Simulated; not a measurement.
**CHClGaNO (SMILES O=C=[N][GaH][Cl]): SVWN5/6-31G(d) (spherical functions)**

Aim: the vertical ionisation energy of CHClGaNO at SVWN5/6-31G* (spherical functions), from 2 runs. 

The calculation is run with an electronic-structure code.

153 further runs of the same task are left out: 153 set aside as unsound or not needed. Runs told in other sessions of the task aren't counted.

**1. The structure to begin with**

CHClGaNO has 6 atoms, charge 0, and is taken as a singlet. As SMILES, `O=C=[N][GaH][Cl]`. The coordinates come from a PBE0-D4/def2-TZVP relaxation. This is one conformer, not always the lowest.

Bond lengths: O1–C2 1.163 Å, C2–N3 1.203 Å, N3–Ga4 1.824 Å, Ga4–Cl5 2.132 Å, Ga4–H6 1.540 Å. Angles: O1–C2–N3 176.4°, C2–N3–Ga4 142.4°, N3–Ga4–Cl5 115.2°, N3–Ga4–H6 121.8°, Cl5–Ga4–H6 123.0°.

**2. A single-point energy at SVWN5/6-31G(d) (spherical functions)**

File input.yaml:

```yaml
crystal:
  periodic: [false, false, false]
  atoms:
    - {symbol: O, position_ang: [-0.700200, -2.626600, -0.696700]}
    - {symbol: C, position_ang: [-0.691800, -1.486000, -0.467600]}
    - {symbol: N, position_ang: [-0.756800, -0.304700, -0.247900]}
    - {symbol: Ga, position_ang: [0.248500, 1.124400, 0.275700]}
    - {symbol: Cl, position_ang: [2.297400, 0.694600, 0.677800]}
    - {symbol: H, position_ang: [-0.354900, 2.534400, 0.412700]}
basis:
  gaussian: {orbitals: 6-31G_st_-spherical.json}
hamiltonian: {xc: {name: SVWN5}}
accuracy: high
output: {orbitals: {seedname: orbitals}}
```

The basis set 6-31G* is read from a file made from the Basis Set Exchange's data (not shown).

On the command line:

```sh
dft run input.yaml --threads 1 --pin off --max-ram 3480MiB --events-out events.jsonl --progress --plain --runs-dir runs
```

What it wrote:

```text
Warning: RAYON_NUM_THREADS=1 ignored (pool sized by the plan → 1); use --threads N
Functional definition: SVWN5
  name "SVWN5"
  exchange = slater_x
  correlation = vwn5_c
1936 factors; integrals over basis functions are off by at most 5.4e-9 eV
mean field evaluation 1: about -69318.3244 eV, gradient 6.8e1 eV
mean field evaluation 2: about -69272.3961 eV, gradient 1.5e2 eV
mean field evaluation 4: about -69325.5772 eV, gradient 2.1e1 eV
mean field evaluation 8: about -69326.4695 eV, gradient 6.2e-1 eV
mean field evaluation 16: about -69326.4642 eV, gradient 4.2e-4 eV
mean field -69326.46422838 eV, -2547.7005692278 hartree, gradient 5.6e-8 eV, S^2 0.000000; 0 other end points of the search recorded, 0 dependent functions left out
reference -69326.46423244 eV, -2547.7005693768 hartree; 35, 35 occupied and 59, 59 virtual orbitals, 1936 factors
Total energy: -69326.46423244 eV, -2547.7005693768 hartree
```

It took 4.8 s on 1 thread of Arm Neoverse V2, shared host; peak memory 0.23 GiB.

**3. The doublet cation**

File in.yaml:

```yaml
crystal:
  periodic: [false, false, false]
  atoms:
    - {symbol: O, position_ang: [-0.700200, -2.626600, -0.696700]}
    - {symbol: C, position_ang: [-0.691800, -1.486000, -0.467600]}
    - {symbol: "N", position_ang: [-0.756800, -0.304700, -0.247900]}
    - {symbol: Ga, position_ang: [0.248500, 1.124400, 0.275700]}
    - {symbol: Cl, position_ang: [2.297400, 0.694600, 0.677800]}
    - {symbol: H, position_ang: [-0.354900, 2.534400, 0.412700]}
basis:
  gaussian:
    orbitals: 6-31G_st_-spherical.json
total_charge: 1
magnetization:
  spin_polarized: true
  initial_magnetization: 1
hamiltonian:
  xc: {name: SVWN5}
accuracy: high
output:
  orbitals: {seedname: orbitals}
```

The basis set 6-31G* is read from a file made from the Basis Set Exchange's data (not shown).

On the command line:

```sh
dft run in.yaml --threads 1 --pin off --max-ram 3480MiB --events-out events.jsonl --progress --plain --runs-dir runs
```

What it wrote:

```text
Warning: RAYON_NUM_THREADS=1 ignored (pool sized by the plan → 1); use --threads N
[... 4 set-up lines as earlier in the session ...]
1935 factors; integrals over basis functions are off by at most 5.4e-9 eV
mean field evaluation 1: about -69299.6243 eV, gradient 6.2e1 eV
mean field evaluation 2: about -69128.3333 eV, gradient 1.6e2 eV
mean field evaluation 4: about -69305.0300 eV, gradient 4.5e1 eV
mean field evaluation 8: about -69314.8284 eV, gradient 1.0e1 eV
mean field evaluation 16: about -69315.7807 eV, gradient 2.0e-1 eV
mean field evaluation 32: about -69315.7811 eV, gradient 3.9e-6 eV
mean field evaluation 64: about -69314.8045 eV, gradient 6.1e0 eV
mean field evaluation 96: about -69315.6819 eV, gradient 7.0e-1 eV
mean field -69315.78105739 eV, -2547.3079699351 hartree, gradient 2.6e-8 eV, S^2 0.752489; 10 other end points of the search recorded, 0 dependent functions left out
reference -69315.78106166 eV, -2547.3079700920 hartree; 35, 34 occupied and 59, 60 virtual orbitals, 1935 factors
Total energy: -69315.78106166 eV, -2547.3079700920 hartree
```

It took 21 s on 1 thread of Arm Neoverse V2, shared host; peak memory 0.28 GiB.

**4. What came out**

Level: SVWN5/6-31G* (spherical functions).

| quantity | value |
| --- | --- |
| singlet CHClGaNO: total energy | -2547.70057 Eh |
| singlet CHClGaNO: HOMO energy | -7.49 eV |
| singlet CHClGaNO: LUMO energy | -2.84 eV |
| singlet CHClGaNO: HOMO–LUMO gap | 4.64 eV |
| doublet cation: total energy | -2547.30797 Eh |
| doublet cation: HOMO energy (highest over α and β) | -13.87 eV |
| doublet cation: LUMO energy (lowest over α and β) | -13.84 eV |
| doublet cation: ⟨S²⟩ | 0.752 |
| vertical ionisation energy (to the doublet cation) | 10.683 eV |

In words: Removing an electron at fixed nuclei costs 10.68 eV (1031 kJ/mol). The negative HOMO energy of the first species, 7.49 eV, lies 3.20 eV below that difference.
